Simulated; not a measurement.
**Lu2Ta: from a guess to a relaxed structure**

The task: take a trial cell of Lu2Ta to zero force and stress.

Computed with an electronic-structure code (DFT PBE, scalar-relativistic, plane waves, PAW, unless a step's input says otherwise).

### Step 1. The system as given

It takes space group Pn-3m (No. 224, cubic). Conventional cell: a = 5.252 Å, b = 5.252 Å, c = 5.252 Å, α = 90.00°, β = 90.00°, γ = 90.00°. Lu (site symmetry -3m) is surrounded by 2 Ta at 2.27 Å. Ta (site symmetry -43m) is surrounded by 4 Lu at 2.27 Å.

Coordinates:

```cif
data_structure
_symmetry_space_group_name_H-M 'P 1'
_symmetry_Int_Tables_number 1
_cell_length_a 5.2525
_cell_length_b 5.2525
_cell_length_c 5.2525
_cell_angle_alpha 90.000
_cell_angle_beta 90.000
_cell_angle_gamma 90.000
_cell_volume 144.91
loop_
_atom_site_label
_atom_site_type_symbol
_atom_site_fract_x
_atom_site_fract_y
_atom_site_fract_z
_atom_site_occupancy
Lu1 Lu 0.75000 0.75000 0.75000 1
Lu2 Lu 0.25000 0.25000 0.75000 1
Lu3 Lu 0.25000 0.75000 0.25000 1
Lu4 Lu 0.75000 0.25000 0.25000 1
Ta1 Ta 0.00000 0.00000 0.00000 1
Ta2 Ta 0.50000 0.50000 0.50000 1
```

A structure generator made this guess: random cell by space group and Wyckoff sites (Pn-3m, No. 224). Lengths come from tabulated atomic sizes and are only a guess.

### Step 2. Probe: one point on a coarse mesh

Contents of input.yaml:

```yaml
crystal:
  lattice:
    - [5.25248678, 0.0, 0.0]
    - [0.0, 5.25248678, 0.0]
    - [0.0, 0.0, 5.25248678]
  atoms:
    - { symbol: Lu, position: [0.75, 0.75, 0.75] }
    - { symbol: Lu, position: [0.25, 0.25, 0.75] }
    - { symbol: Lu, position: [0.25, 0.75, 0.25] }
    - { symbol: Lu, position: [0.75, 0.25, 0.25] }
    - { symbol: Ta, position: [0.0, 0.0, 0.0] }
    - { symbol: Ta, position: [0.5, 0.5, 0.5] }
basis:
  ecutwfc: 420
kpoints:
  mp_grid: { grid: [4, 4, 4] }
hamiltonian:
  xc: pbe
scf:
  occupations: { method: gaussian, width: 0.1 }
  lower_state_search: "off"
output:
  forces: true
  stress: true
  eigenvalues: true
```

Command:

```
$ dft run input.yaml --threads 1 --pin off --max-ram 2560MiB --backend cpu --events-out ev --progress --plain --runs-dir out
```

Standard output, cut to the lines that bear on the results:

```text
[...]
SCF converged after 10 iterations
Free energy (F): -78778.580962 eV
[...]
E sigma→0 (E₀):  -78778.572249 eV
Entropy (-TS):   -0.017425 eV (-2.904 meV/atom)
Fermi energy:    15.239816 eV
[...]
--- Forces (eV/Å), atoms counted from 1 ---
  atom   1  Lu     0.00000000    -0.00000000    -0.00000000
  atom   2  Lu     0.00000000    -0.00000000     0.00000000
  atom   3  Lu     0.00000000    -0.00000000    -0.00000000
  atom   4  Lu     0.00000000    -0.00000000    -0.00000000
  atom   5  Ta     0.00000000     0.00000000    -0.00000000
  atom   6  Ta     0.00000000     0.00000000    -0.00000000
[...]
--- Stress (GPa, compression-positive) ---
       29.795536       0.000000       0.000000
        0.000000      29.795536       0.000000
       -0.000000       0.000000      29.795536
  P = ⅓ Tr σ = 29.7955 GPa (297.955 kbar)
--- Band table (eV; the first three rows and the last of 10) ---
[...]
```

Wall time 9.2 s (1 thread of Intel Xeon at 2.70GHz, shared host); peak memory 0.47 GiB.

Read-out: pressure 29.8 GPa, largest force 0.00 eV/Å, gap on this mesh none (metal). A cheap, loose relaxation comes first.

[end of part 1 of 3]
